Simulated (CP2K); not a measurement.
# AM1 run of C2H7NSi2 (SMILES C1=C[SiH2]N[SiH2]1), part 2 of 2

CP2K 2026.2. The steps go on from the part before.

## Step 3: The doublet cation, same level

File calc.inp:

```
&GLOBAL
  PROJECT calc
  RUN_TYPE ENERGY
  PRINT_LEVEL MEDIUM
&END GLOBAL
&FORCE_EVAL
  METHOD QUICKSTEP
  &DFT
    CHARGE 1
    MULTIPLICITY 2
    UNRESTRICTED_KOHN_SHAM T
    &QS
      METHOD AM1
      EPS_DEFAULT 1.0E-10
      &SE
        &COULOMB
          CUTOFF [angstrom] 50
          RC_RANGE [angstrom] 0
        &END COULOMB
        &EXCHANGE
          CUTOFF [angstrom] 50
          RC_RANGE [angstrom] 0
        &END EXCHANGE
      &END SE
    &END QS
    &POISSON
      PERIODIC NONE
      POISSON_SOLVER ANALYTIC
    &END POISSON
    &SCF
      SCF_GUESS ATOMIC
      EPS_SCF 1.0E-07
      MAX_SCF 150
      ADDED_MOS 4
      &DIAGONALIZATION
        ALGORITHM STANDARD
      &END DIAGONALIZATION
      &MIXING
        METHOD DIRECT_P_MIXING
        ALPHA 0.4
      &END MIXING
    &END SCF
    &PRINT
      &MOMENTS
        PERIODIC F
        REFERENCE COM
        MAX_MOMENT 1
      &END MOMENTS
      &MO ON
        ENERGIES T
        OCCUPATION_NUMBERS T
        NDIGITS 6
        &EACH
          QS_SCF 0
        &END EACH
        ADD_LAST NUMERIC
      &END MO
      &HIRSHFELD OFF
      &END HIRSHFELD
    &END PRINT
  &END DFT
  &SUBSYS
    &CELL
      ABC 12.5 10.7 12.6
      PERIODIC NONE
    &END CELL
    &COORD
      C      5.064305     5.855090     6.475835
      C      5.638715     5.965010     7.672125
      Si     7.473115     5.550700     7.743945
      N      7.612005     5.177050     6.055955
      Si     6.189785     5.304890     5.071415
      H      4.012765     6.071190     6.330515
      H      5.076015     6.274650     8.544435
      H      7.778945     4.383790     8.580615
      H      8.319095     6.692260     8.112975
      H      8.487235     4.882560     5.662715
      H      6.354455     6.315300     4.019385
      H      5.815785     4.007740     4.494425
    &END COORD
  &END SUBSYS
&END FORCE_EVAL
```

Started as:

```bash
OMP_NUM_THREADS=1 cp2k.psmp -i calc.inp > calc.out 2>&1
```

Output:

```text
CP2K| version string:                                       CP2K version 2026.2
 CP2K| Input file name                                                  calc.inp

 GLOBAL| Basis set file name                                           BASIS_SET
 GLOBAL| Potential file name                                           POTENTIAL
 GLOBAL| Coordinate file name                                      __STD_INPUT__
 GLOBAL| Method name                                                        CP2K
 GLOBAL| Project name                                                       calc
 GLOBAL| Run type                                                         ENERGY
 GLOBAL| FFT library                                                       FFTW3
 GLOBAL| Diagonalization library                                       ScaLAPACK
 GLOBAL| Global print level                                               MEDIUM
 GLOBAL| Total number of message passing processes                             1
 GLOBAL| Number of threads for this process                                    1
 GLOBAL| CPU model name                                                  UNKNOWN

 CELL| Volume [angstrom^3]:                                          1685.250000
 CELL| Vector a [angstrom]:      12.500     0.000     0.000   |a| =    12.500000
 CELL| Vector b [angstrom]:       0.000    10.700     0.000   |b| =    10.700000
 CELL| Vector c [angstrom]:       0.000     0.000    12.600   |c| =    12.600000
 CELL| Angle (b,c), alpha [degree]:                                    90.000000
 CELL| Angle (a,c), beta  [degree]:                                    90.000000
 CELL| Angle (a,b), gamma [degree]:                                    90.000000
 CELL| Numerically orthorhombic:                                             YES
 CELL| Periodicity                                                          NONE

 GENERATE|  Preliminary Number of Bonds generated:                             0
 GENERATE|  Achieved consistency in connectivity generation.

                                   2008 - 2015

 SEMIEMPIRICAL|                             Coulomb Integral cutoff/taper values
 SEMIEMPIRICAL| Cutoff [a.u.]                                             94.486
 SEMIEMPIRICAL| Taper  [a.u.]                                             94.486
 SEMIEMPIRICAL| Range  [a.u.]                                              0.000

 SEMIEMPIRICAL|                            Exchange Integral cutoff/taper values
 SEMIEMPIRICAL| Cutoff [a.u.]                                             94.486
 SEMIEMPIRICAL| Taper  [a.u.]                                             94.486
 SEMIEMPIRICAL| Range  [a.u.]                                              0.000

 ATOMIC KIND INFORMATION

  1. Atomic kind: C                                     Number of atoms:       2

     Orbital Basis Set                                             Carbon_STO-6G

       Number of orbital shell sets:                                           2
       Number of orbital shells:                                               2
       Number of primitive Cartesian functions:                               12
       Number of Cartesian basis functions:                                    4
       Number of spherical basis functions:                                    4
       Norm type:                                                              2

     AE Potential information for                                         Carbon
       Gaussian exponent of the core charge distribution:               3.373250
       Electronic configuration (s p d ...):                       2   2   0   0

  2. Atomic kind: Si                                    Number of atoms:       2

     Orbital Basis Set                                            Silicon_STO-6G

       Number of orbital shell sets:                                           2
       Number of orbital shells:                                               2
       Number of primitive Cartesian functions:                               12
       Number of Cartesian basis functions:                                    4
       Number of spherical basis functions:                                    4
       Norm type:                                                              2

     AE Potential information for                                        Silicon
       Gaussian exponent of the core charge distribution:               1.623245
       Electronic configuration (s p d ...):                       2   2   0   0

  3. Atomic kind: N                                     Number of atoms:       1

     Orbital Basis Set                                           Nitrogen_STO-6G

       Number of orbital shell sets:                                           2
       Number of orbital shells:                                               2
       Number of primitive Cartesian functions:                               12
       Number of Cartesian basis functions:                                    4
       Number of spherical basis functions:                                    4
       Norm type:                                                              2

     AE Potential information for                                       Nitrogen
       Gaussian exponent of the core charge distribution:               3.555556
       Electronic configuration (s p d ...):                       2   3   0   0

  4. Atomic kind: H                                     Number of atoms:       7

     Orbital Basis Set                                           Hydrogen_STO-6G

       Number of orbital shell sets:                                           1
       Number of orbital shells:                                               1
       Number of primitive Cartesian functions:                                6
       Number of Cartesian basis functions:                                    1
       Number of spherical basis functions:                                    1
       Norm type:                                                              2

     AE Potential information for                                       Hydrogen
       Gaussian exponent of the core charge distribution:              12.500000
       Electronic configuration (s p d ...):                       1   0   0   0

 MOLECULE KIND INFORMATION

 All atoms are their own molecule, skipping detailed information

 TOTAL NUMBERS AND MAXIMUM NUMBERS

  Total number of            - Atomic kinds:                                   4
                             - Atoms:                                         12
                             - Shell sets:                                    17
                             - Shells:                                        17
                             - Primitive Cartesian functions:                102
                             - Cartesian basis functions:                     27
                             - Spherical basis functions:                     27

  Maximum angular momentum of the orbital basis functions:                     1

 MODULE QUICKSTEP: ATOMIC COORDINATES IN ANGSTROM

   Atom Kind Element         X             Y             Z       Z(eff)     Mass
      1    1 C     6      5.064305      5.855090      6.475835   4.0000  12.0107
      2    1 C     6      5.638715      5.965010      7.672125   4.0000  12.0107
      3    2 Si   14      7.473115      5.550700      7.743945   4.0000  28.0855
[... 8 lines of this table left out ...]
     12    4 H     1      5.815785      4.007740      4.494425   1.0000   1.0079

 SCF PARAMETERS         Density guess:                                    ATOMIC
                        --------------------------------------------------------
                        max_scf:                                             150
                        max_scf_history:                                       0
                        max_diis:                                              4
                        --------------------------------------------------------
                        eps_scf:                                        1.00E-07
                        eps_scf_history:                                0.00E+00
                        eps_diis:                                       1.00E-01
                        eps_eigval:                                     1.00E-05
                        --------------------------------------------------------
                        level_shift [a.u.]:                             0.000000
                        added MOs                                         4    4
                        --------------------------------------------------------
                        Mixing method:                           DIRECT_P_MIXING
                        --------------------------------------------------------
                        No outer SCF

 PW_GRID| Information for grid number                                          1
 PW_GRID| Cutoff [a.u.]                                                      1.0
 PW_GRID| spherical cutoff:                                                   NO
 PW_GRID|   Bounds   1             -6       5                Points:          12
 PW_GRID|   Bounds   2             -4       4                Points:           9
 PW_GRID|   Bounds   3             -6       5                Points:          12
 PW_GRID| Volume element (a.u.^3)   8.775         Volume (a.u.^3)     11372.6309
 PW_GRID| Grid span                                                    FULLSPACE

 POISSON| Solver                                                        ANALYTIC
 POISSON| Periodicity                                                       NONE

 Extrapolation method: initial_guess

 Spin 1

 Number of electrons:                                                         14
 Number of occupied orbitals:                                                 14
 Number of molecular orbitals:                                                18

 Spin 2

 Number of electrons:                                                         13
 Number of occupied orbitals:                                                 13
 Number of molecular orbitals:                                                17

 Number of orbital functions:                                                 27
 Number of independent orbital functions:                                     27

 SCF WAVEFUNCTION OPTIMIZATION

  Step     Update method      Time    Convergence         Total energy    Change
  ------------------------------------------------------------------------------
     1 P_Mix/Diag. 0.40E+00    0.0     0.44098326       -19.3011443153 -1.93E+01
     2 P_Mix/Diag. 0.40E+00    0.0     0.27229533       -21.5872736375 -2.29E+00
     3 P_Mix/Diag. 0.40E+00    0.0     0.16514999       -23.3077016285 -1.72E+00
     4 P_Mix/Diag. 0.40E+00    0.0     0.09988025       -24.4720217524 -1.16E+00
     5 DIIS/Diag.  0.46E-02    0.0     0.22712375       -25.2204998323 -7.48E-01
     6 P_Mix/Diag. 0.40E+00    0.0     0.03214239       -26.4260705087 -1.21E+00
     7 DIIS/Diag.  0.21E-02    0.0     0.03780961       -26.4265566021 -4.86E-04
     8 DIIS/Diag.  0.49E-02    0.0     0.01997593       -26.4283358521 -1.78E-03
     9 DIIS/Diag.  0.56E-02    0.0     0.00614768       -26.4275428951  7.93E-04
    10 DIIS/Diag.  0.54E-02    0.0     0.01323380       -26.4274359267  1.07E-04
    11 DIIS/Diag.  0.52E-02    0.0     0.12610461       -26.4279469702 -5.11E-04
    12 P_Mix/Diag. 0.40E+00    0.0     0.00356976       -26.4307876288 -2.84E-03
    13 DIIS/Diag.  0.25E-03    0.0     0.00424113       -26.4308309161 -4.33E-05
    14 DIIS/Diag.  0.47E-03    0.0     0.00407079       -26.4309452959 -1.14E-04
    15 DIIS/Diag.  0.70E-03    0.0     0.00100145       -26.4309055933  3.97E-05
    16 DIIS/Diag.  0.59E-03    0.0     0.00050402       -26.4309226367 -1.70E-05
    17 DIIS/Diag.  0.65E-03    0.0     0.00586949       -26.4309136211  9.02E-06
    18 DIIS/Diag.  0.13E-03    0.0     0.00158389       -26.4309724867 -5.89E-05
    19 DIIS/Diag.  0.98E-05    0.0     0.00005356       -26.4309732534 -7.67E-07
    20 DIIS/Diag.  0.51E-05    0.0     0.00001971       -26.4309732578 -4.39E-09
    21 DIIS/Diag.  0.21E-05    0.0     0.00001203       -26.4309732588 -9.67E-10
    22 DIIS/Diag.  0.60E-06    0.0     0.00000248       -26.4309732590 -2.68E-10
    23 DIIS/Diag.  0.28E-06    0.0     0.00000180       -26.4309732591 -1.91E-11
    24 DIIS/Diag.  0.23E-06    0.0     0.00000104       -26.4309732591 -4.83E-12
    25 DIIS/Diag.  0.18E-06    0.0     0.00000053       -26.4309732591 -3.45E-12
    26 DIIS/Diag.  0.15E-06    0.0     0.00000042       -26.4309732591 -1.34E-12
    27 DIIS/Diag.  0.14E-06    0.0     0.00000040       -26.4309732591  6.96E-13
    28 DIIS/Diag.  0.11E-06    0.0     0.00000021       -26.4309732591 -1.03E-12
    29 DIIS/Diag.  0.11E-06    0.0     0.00000019       -26.4309732591 -6.39E-13
    30 DIIS/Diag.  0.94E-07    0.0     0.00000013       -26.4309732591 -4.48E-13
    31 DIIS/Diag.  0.84E-07    0.0     0.00000016       -26.4309732591 -1.14E-13
    32 DIIS/Diag.  0.75E-07    0.0     0.00000012       -26.4309732591 -3.77E-13
    33 DIIS/Diag.  0.68E-07    0.0     0.00000012       -26.4309732591 -1.85E-13
    34 DIIS/Diag.  0.61E-07    0.0     0.00000010       -26.4309732591 -1.78E-13
    35 DIIS/Diag.  0.55E-07    0.0     0.00000010       -26.4309732591 -1.49E-13
    36 DIIS/Diag.  0.51E-07    0.0     0.00000009       -26.4309732591 -1.07E-13

  *** SCF run converged in    36 steps ***

  Core-core repulsion energy [eV]:                           1899.08503320125510
  Core Hamiltonian energy [eV]:                             -1090.47995716300579
  Two-electron integral energy [eV]:                        -3055.65687018632252
  Electronic energy [eV]:                                   -2618.30839225616683

  Total energy [eV]:                                         -719.22335905491173

  Atomic reference energy [eV]:                               726.75489419621636
  Heat of formation [kcal/mol]:                               173.68134013442335

 MO| ALPHA EIGENVALUES AND OCCUPATION NUMBERS
 MO|
 MO|  Index      Eigenvalue [a.u.]        Eigenvalue [eV]             Occupation
 MO|      1              -1.489668             -40.535922               1.000000
 MO|      2              -1.372941             -37.359635               1.000000
 MO|      3              -0.941627             -25.622976               1.000000
[... 14 lines of this table left out ...]
 MO|     18              -0.127245              -3.462508               0.000000
 MO| Sum:                                                              14.000000
 MO| E(Fermi):           -0.544640 a.u.        -14.820399 eV
 MO| Band gap:            0.353934 a.u.          9.631036 eV

 MO| BETA EIGENVALUES AND OCCUPATION NUMBERS
 MO|
 MO|  Index      Eigenvalue [a.u.]        Eigenvalue [eV]             Occupation
 MO|      1              -1.427846             -38.853671               1.000000
 MO|      2              -1.354407             -36.855297               1.000000
 MO|      3              -0.941215             -25.611770               1.000000
[... 13 lines of this table left out ...]
 MO|     17              -0.140360              -3.819402               0.000000
 MO| Sum:                                                              13.000000
 MO| E(Fermi):           -0.547625 a.u.        -14.901639 eV
 MO| Band gap:            0.253647 a.u.          6.902086 eV

 POPULATION ANALYSIS

 # Atom  Element  Kind  Atomic population (alpha,beta)   Net charge  Spin moment
      1     C        1           2.204671     2.199522    -0.404193     0.005149
      2     C        1           2.204670     2.199499    -0.404169     0.005170
      3     Si       2           1.427744     1.589171     0.983085    -0.161427
[... 8 lines of this table left out ...]
     12     H        4           0.593202     0.485961    -0.079163     0.107240
 # Total charge and spin        14.000000    13.000000     1.000000

 SE_DIPOLE| Dipole type                                             non-periodic
 SE_DIPOLE| Moment [a.u.]          -1.29562947       0.42664753       0.58292662
 SE_DIPOLE| Moment [Debye]         -3.29316131       1.08442975       1.48165155
 SE_DIPOLE| Derivative [a.u.]       0.00000000       0.00000000       0.00000000

 ENERGY| Total FORCE_EVAL ( QS ) energy [hartree]            -26.430973259069383

 MEMORY| Estimated peak process memory [MiB]                                 138

 -------------------------------------------------------------------------------
 ----                             MULTIGRID INFO                            ----
 -------------------------------------------------------------------------------
 total grid count     :          1806              cutoff [a.u.]            1.00

 -------------------------------------------------------------------------------
 -                                                                             -
 -                                T I M I N G                                  -
 -                                                                             -
 -------------------------------------------------------------------------------
 SUBROUTINE                       CALLS  ASD         SELF TIME        TOTAL TIME
                                MAXIMUM       AVERAGE  MAXIMUM  AVERAGE  MAXIMUM
 CP2K                                 1  1.0    0.004    0.004    0.152    0.152
 qs_energies                          1  2.0    0.000    0.000    0.142    0.142
 scf_env_do_scf                       1  3.0    0.000    0.000    0.139    0.139
 scf_env_do_scf_inner_loop           36  4.0    0.002    0.002    0.139    0.139
 qs_scf_new_mos                      36  5.0    0.001    0.001    0.099    0.099
 calculate_dm_sparse                 72  6.0    0.000    0.000    0.061    0.061
 cp_dbcsr_plus_fm_fm_t               72  7.0    0.001    0.001    0.060    0.060
 dbcsr_multiply_generic              72  8.0    0.003    0.003    0.045    0.045
 qs_ks_update_qs_env                 36  5.0    0.000    0.000    0.032    0.032
 rebuild_ks_matrix                   36  6.0    0.000    0.000    0.030    0.030
 build_se_fock_matrix                36  7.0    0.001    0.001    0.030    0.030
 make_m2s                           144  9.0    0.001    0.001    0.022    0.022
 build_fock_matrix_coulomb           36  8.0    0.006    0.006    0.022    0.022
 dbcsr_complete_redistribute        216  8.3    0.009    0.009    0.016    0.016
 dbcsr_finalize                    1243 10.3    0.004    0.004    0.015    0.015
 -------------------------------------------------------------------------------

 -------------------------------------------------------------------------------
```

It took 0.55 s on 1 thread of Arm Neoverse N1, shared host; peak memory 0.14 GiB.

## Step 4: What came out

What follows sums up all 2 parts.

Level: AM1.

| quantity | value |
| --- | --- |
| singlet C2H7NSi2: total energy | -26.75309 Eh |
| singlet C2H7NSi2: dipole moment | 0.36 D |
| singlet C2H7NSi2: HOMO energy | -9.43 eV |
| singlet C2H7NSi2: LUMO energy | 0.86 eV |
| singlet C2H7NSi2: HOMO–LUMO gap | 10.29 eV |
| singlet C2H7NSi2: heat of formation | -28.5 kcal/mol |
| doublet cation: total energy | -26.43097 Eh |
| doublet cation: HOMO energy (highest over α and β) | -14.82 eV |
| doublet cation: LUMO energy (lowest over α and β) | -8.00 eV |
| doublet cation: heat of formation | 173.7 kcal/mol |
| vertical ionisation energy (to the doublet cation) | 8.765 eV |

What this shows: Removing an electron at fixed nuclei costs 8.77 eV (202 kcal/mol).
